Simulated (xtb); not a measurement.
# GFN2-xTB run of CH5AlCl2Si (AlCl2(CH2SiH3)), part 2 of 2

xtb 6.7.1. Earlier steps stand in the parts before.

## Step 3: The triplet

Contents of .CHRG:

```
0
```

Contents of .UHF:

```
2
```

Contents of coord:

```
$coord
      1.598689404172      2.644066999054     -1.319161115818  al
      5.439444368907      2.714856139682     -1.151485716779  cl
     -0.294343741172      5.989071212254     -1.255515139940  cl
     -0.268813541228     -0.610986250614     -1.408998695782  c
     -1.158591087008     -1.828461203665      1.866917130302  si
     -2.008079671811     -0.398637725990     -2.506929574190  h
      0.868291359743     -2.058270797681     -2.349553182531  h
      1.130925496544     -2.228194970807      3.374767399663  h
     -2.792599472449      0.010053342983      3.140705921867  h
     -2.514942012958     -4.233515642477      1.609234075948  h
$end
```

Run with:

```console
$ xtb coord --grad --gfn 2 | tee coord.out
```

Output:

```text
* xtb version 6.7.1
   ID    Z sym.   atoms
    1   13 al     1
    2   17 cl     2, 3
    3    6 c      4
    4   14 si     5
    5    1 h      6-10

           -------------------------------------------------
          |                Calculation Setup                |
           -------------------------------------------------

          program call               : xtb coord --grad --gfn 2
          coordinate file            : coord
          omp threads                :                     1

           -------------------------------------------------
          |                 G F N 2 - x T B                 |
           -------------------------------------------------

      * Hamiltonian:
        H0-scaling (s, p, d)           1.850000    2.230000    2.230000
        zeta-weighting                 0.500000
      * Dispersion:
        s8                             2.700000
        a1                             0.520000
        a2                             5.000000
        s9                             5.000000
      * Repulsion:
        kExp                           1.500000    1.000000
        rExp                           1.000000
      * Coulomb:
        alpha                          2.000000
        third order                    shell-resolved
        anisotropic                    true
        a3                             3.000000
        a5                             4.000000
        cn-shift                       1.200000
        cn-exp                         4.000000
        max-rad                        5.000000

          ...................................................
          :                      SETUP                      :
          :.................................................:
          :  # basis functions                  49          :
          :  # atomic orbitals                  45          :
          :  # shells                           19          :
          :  # electrons                        30          :
          :  max. iterations                   250          :
          :  Hamiltonian                  GFN2-xTB          :
          :  restarted?                      false          :
          :  GBSA solvation                  false          :
          :  PC potential                    false          :
          :  electronic temp.          300.0000000     K    :
          :  accuracy                    1.0000000          :
          :  -> integral cutoff          0.2500000E+02      :
          :  -> integral neglect         0.1000000E-07      :
          :  -> SCF convergence          0.1000000E-05 Eh   :
          :  -> wf. convergence          0.1000000E-03 e    :
          :  Broyden damping             0.4000000          :
          :  net charge                          0          :
          :  unpaired electrons                  2          :
          ...................................................

 iter      E             dE          RMSdq      gap      omega  full diag
   1    -16.5096800 -0.165097E+02  0.102E+01    0.78       0.0  T
   2    -16.2599032  0.249777E+00  0.107E+01    0.41       1.0  T
   3    -16.6134009 -0.353498E+00  0.716E+00    1.40       1.0  T
   4    -16.6116295  0.177143E-02  0.581E+00    2.07       1.0  T
   5    -16.6342919 -0.226624E-01  0.506E+00    1.97       1.0  T
   6    -16.6503300 -0.160381E-01  0.368E+00    1.68       1.0  T
   7    -16.6547689 -0.443895E-02  0.280E+00    1.60       1.0  T
   8    -16.6608134 -0.604443E-02  0.159E+00    1.46       1.0  T
   9    -16.6628353 -0.202196E-02  0.962E-01    1.38       1.0  T
  10    -16.6615590  0.127634E-02  0.748E-01    1.30       1.0  T
  11    -16.6627415 -0.118253E-02  0.512E-01    1.40       1.0  T
  12    -16.6630914 -0.349824E-03  0.478E-01    1.39       1.0  T
  13    -16.6633007 -0.209345E-03  0.180E-01    1.33       1.0  T
  14    -16.6633479 -0.472516E-04  0.884E-02    1.34       1.0  T
  15    -16.6633479  0.705920E-07  0.533E-02    1.35       1.0  T
  16    -16.6633472  0.704536E-06  0.244E-02    1.35       1.3  T
  17    -16.6633489 -0.174757E-05  0.212E-02    1.35       1.5  T
  18    -16.6633496 -0.630857E-06  0.311E-03    1.35      10.2  T
  19    -16.6633496 -0.139231E-07  0.108E-03    1.35      29.4  T
  20    -16.6633496  0.149382E-07  0.301E-03    1.35      10.5  T
  21    -16.6633496 -0.996362E-08  0.192E-03    1.35      16.4  T
  22    -16.6633496 -0.562703E-08  0.574E-04    1.35      55.1  T
  23    -16.6633496 -0.115847E-09  0.137E-04    1.35     231.2  T

   *** convergence criteria satisfied after 23 iterations ***

         #    Occupation            Energy/Eh            Energy/eV
      -------------------------------------------------------------
         1        2.0000           -1.0412375             -28.3335
       ...           ...                  ...                  ...
        10        2.0000           -0.4402012             -11.9785
        11        2.0000           -0.4366617             -11.8822
        12        2.0000           -0.4351850             -11.8420
        13        2.0000           -0.4335981             -11.7988
        14        1.9750           -0.4232644             -11.5176
        15        1.0250           -0.4163015             -11.3281
        16        1.0000           -0.2502534              -6.8097 (HOMO)
        17                         -0.2007188              -5.4618 (LUMO)
        18                         -0.1959022              -5.3308
        19                         -0.1864280              -5.0730
        20                         -0.1505043              -4.0954
        21                         -0.1075532              -2.9267
       ...                                ...                  ...
        45                          1.3026907              35.4480
      -------------------------------------------------------------
                  HL-Gap            0.0495346 Eh            1.3479 eV
             Fermi-level           -0.3226359 Eh           -8.7794 eV

 transition dipole moment (au) for excitation:          15          16
     X       Y       Z
   0.5543   0.9433  -0.2206  total (au/Debye):    1.116   2.837
 dE (eV)             :    4.518
 oscillator strength :  0.19500E+00

 SCC (total)                   0 d,  0 h,  0 min,  0.012 sec
 SCC setup                      ...        0 min,  0.000 sec (  0.518%)
 Dispersion                     ...        0 min,  0.000 sec (  0.270%)
 classical contributions        ...        0 min,  0.000 sec (  0.107%)
 integral evaluation            ...        0 min,  0.001 sec ( 10.502%)
 iterations                     ...        0 min,  0.007 sec ( 54.100%)
 molecular gradient             ...        0 min,  0.002 sec ( 18.759%)
 printout                       ...        0 min,  0.002 sec ( 15.692%)

         :::::::::::::::::::::::::::::::::::::::::::::::::::::
         ::                     SUMMARY                     ::
         :::::::::::::::::::::::::::::::::::::::::::::::::::::
         :: total energy             -16.559536411107 Eh    ::
         :: gradient norm              0.064355886428 Eh/a0 ::
         :: HOMO-LUMO gap              1.347904835455 eV    ::
         ::.................................................::
         :: SCC energy               -16.663331826087 Eh    ::
         :: -> isotropic ES            0.032585929915 Eh    ::
         :: -> anisotropic ES          0.001091409404 Eh    ::
         :: -> anisotropic XC          0.001639707374 Eh    ::
         :: -> dispersion             -0.007421490061 Eh    ::
         :: repulsion energy           0.103795414980 Eh    ::
         :: add. restraining           0.000000000000 Eh    ::
         :: total charge              -0.000000000000 e     ::
         :::::::::::::::::::::::::::::::::::::::::::::::::::::

           -------------------------------------------------
          |                Property Printout                |
           -------------------------------------------------

    * Orbital Energies and Occupations

         #    Occupation            Energy/Eh            Energy/eV
      -------------------------------------------------------------
         1        2.0000           -1.0412375             -28.3335
       ...           ...                  ...                  ...
         4        2.0000           -0.5947017             -16.1827
         5        2.0000           -0.5065608             -13.7842
         6        2.0000           -0.4970357             -13.5250
         7        2.0000           -0.4575012             -12.4492
         8        2.0000           -0.4434364             -12.0665
         9        2.0000           -0.4410210             -12.0008
        10        2.0000           -0.4402012             -11.9785
        11        2.0000           -0.4366617             -11.8822
        12        2.0000           -0.4351850             -11.8420
        13        2.0000           -0.4335981             -11.7988
        14        1.9750           -0.4232644             -11.5176
        15        1.0250           -0.4163015             -11.3281
        16        1.0000           -0.2502534              -6.8097 (HOMO)
        17                         -0.2007188              -5.4618 (LUMO)
        18                         -0.1959022              -5.3308
        19                         -0.1864280              -5.0730
        20                         -0.1505043              -4.0954
        21                         -0.1075532              -2.9267
        22                         -0.0913337              -2.4853
        23                         -0.0525878              -1.4310
        24                         -0.0381084              -1.0370
        25                         -0.0140868              -0.3833
        26                         -0.0124431              -0.3386
        27                          0.0260089               0.7077
       ...                                ...                  ...
        45                          1.3026907              35.4480
      -------------------------------------------------------------
                  HL-Gap            0.0495346 Eh            1.3479 eV
             Fermi-level           -0.3226359 Eh           -8.7794 eV

     #   Z          covCN         q      C6AA      α(0)
     1  13 al       2.464     0.241    99.706    20.608
     2  17 cl       0.769    -0.202   105.323    15.699
     3  17 cl       0.769    -0.202   105.335    15.700
     4   6 c        3.559    -0.169    24.848     7.272
     5  14 si       3.715     0.435    98.716    19.024
     6   1 h        0.924     0.051     2.305     2.374
     7   1 h        0.924     0.051     2.308     2.376
     8   1 h        0.918    -0.078     4.862     3.449
     9   1 h        0.918    -0.079     4.883     3.456
    10   1 h        0.917    -0.048     4.044     3.145

 Mol. C6AA /au·bohr⁶  :       2957.269363
 Mol. C8AA /au·bohr⁸  :     137009.473377
 Mol. α(0) /au        :         93.102081

Wiberg/Mayer (AO) data.
largest (>0.10) Wiberg bond orders for each atom

 ---------------------------------------------------------------------------
     #   Z sym  total        # sym  WBO       # sym  WBO       # sym  WBO
 ---------------------------------------------------------------------------
     1  13 al   3.291 --     2 cl   1.140     3 cl   1.140     4 c    0.656
                             5 si   0.237
     2  17 cl   1.312 --     1 al   1.140
     3  17 cl   1.312 --     1 al   1.140
     4   6 c    3.547 --     7 h    0.952     6 h    0.951     5 si   0.770
                             1 al   0.656
     5  14 si   3.687 --     8 h    0.893     9 h    0.893    10 h    0.839
                             4 c    0.770     1 al   0.237
     6   1 h    0.997 --     4 c    0.951
     7   1 h    0.997 --     4 c    0.952
     8   1 h    0.994 --     5 si   0.893
     9   1 h    0.994 --     5 si   0.893
    10   1 h    0.971 --     5 si   0.839
 ---------------------------------------------------------------------------

Topologies differ in total number of bonds
Writing topology from bond orders to xtbtopo.mol

molecular dipole:
                 x           y           z       tot (Debye)
 q only:       -0.916      -1.559       0.380
   full:       -0.830      -1.457      -0.157       4.281
molecular quadrupole (traceless):
                xx          xy          yy          xz          yz          zz
 q only:       -2.140      -1.604      -3.802       0.626       1.333       5.942
  q+dip:       -1.235      -0.834      -1.785       1.953       3.377       3.020
   full:       -0.992      -0.711      -1.422       1.641       2.886       2.413

           -------------------------------------------------
          | TOTAL ENERGY              -16.559536411107 Eh   |
          | GRADIENT NORM               0.064355886428 Eh/α |
          | HOMO-LUMO GAP               1.347904835455 eV   |
           -------------------------------------------------

------------------------------------------------------------------------
------------------------------------------------------------------------
 total:
 * wall-time:     0 d,  0 h,  0 min,  0.019 sec
 *  cpu-time:     0 d,  0 h,  0 min,  0.019 sec
 * ratio c/w:     0.999 speedup
 SCF:
 * wall-time:     0 d,  0 h,  0 min,  0.012 sec
 *  cpu-time:     0 d,  0 h,  0 min,  0.012 sec
 * ratio c/w:     0.999 speedup
```

Standard error:

```text
normal termination of xtb
```

Wall time 0.042 s (1 thread of Intel Xeon 6975P-C (Granite Rapids), shared host).

## Step 4: What came out

This closing draws on all 2 parts.

At GFN2-xTB:

```
                                        quantity          value
                           singlet: total energy   -16.71705 Eh
                          singlet: dipole moment         1.65 D
                            singlet: HOMO energy      -10.75 eV
                            singlet: LUMO energy       -6.71 eV
                          singlet: HOMO–LUMO gap        4.04 eV
                      singlet: dispersion energy  -20.15 kJ/mol
               singlet: largest force on an atom     0.013 eV/Å
         singlet: mean polarisability (D4 model)     93.9 bohr³
                           triplet: total energy   -16.55954 Eh
                          triplet: dipole moment         4.28 D
            triplet: HOMO energy (partly filled)       -6.81 eV
                            triplet: LUMO energy       -5.46 eV
                      triplet: dispersion energy  -19.49 kJ/mol
               triplet: largest force on an atom     2.424 eV/Å
         triplet: mean polarisability (D4 model)     93.1 bohr³
vertical energy of the triplet above the singlet       4.286 eV
```

**Reading.** The method runs without spin polarisation, so open shells lack the exchange term that lowers high spin: such gaps come out too high and can have the wrong sign. At this shape the triplet lies 4.29 eV (414 kJ/mol) above the singlet. Mulliken charges (singlet) run from -0.25 on C4 to +0.46 on Si5.
